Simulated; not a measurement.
**Ta2S: the effect of exact exchange**

Ta2S:

```
Ta S
1.0
     2.80481    0.00000    0.00000
     0.00000    2.80481    0.00000
     0.00000    0.00000    7.53372
Ta S
2 1
Direct
  0.50000 0.50000 0.18593
  0.50000 0.50000 0.81407
  0.50000 0.50000 0.50000
```

The cell was built by a generator and needn't be a form met in nature.

Alike in all runs:

```yaml
Program: an electronic-structure code
Task: single point
Functional: HSE06 form with a typed share of exact exchange
Potentials_or_basis: built-in PAW
Cutoff: "420 eV (not typed: the program's choice for these potentials)"
k_mesh: 5 × 5 × 2
Occupations: fermi-dirac, width 0.05 eV
Spin: no spin polarisation
```

| exact exchange | pressure (GPa) |
| --- | --- |
| 0.05 | 1.0 |
| 0.1 | 0.5 |
| 0.15 | -0.1 |
| 0.2 | -0.7 |
| 0.25 | -1.2 |
| 0.3 | -1.6 |
| 0.4 | -2.2 |
| 0.5 | ? |

Task: What does the run with exact exchange 0.5 give?

Result: Pressure -3.1 GPa.

Worked out: A parabola through the other rows of the pressure, of slope -3.16 GPa per unit of exact exchange there, extrapolates to -2.7 GPa, against the run's -3.1.

Caveats: all runs use coarse meshes; the PAW data sets come from PBE, with cores solved anew for the run's functional, which leaves a small shift of forces and pressure; the thresholds are loose for stress.

Timing: 8 timed runs behind this (inputs of 3 atoms) took 22 to 52 s of wall time each (median 35 s), on one NVIDIA H100 GPU, with 2 threads of AMD EPYC 7R13 (Zen 3). The hosts were shared with other jobs. The program was a development build.
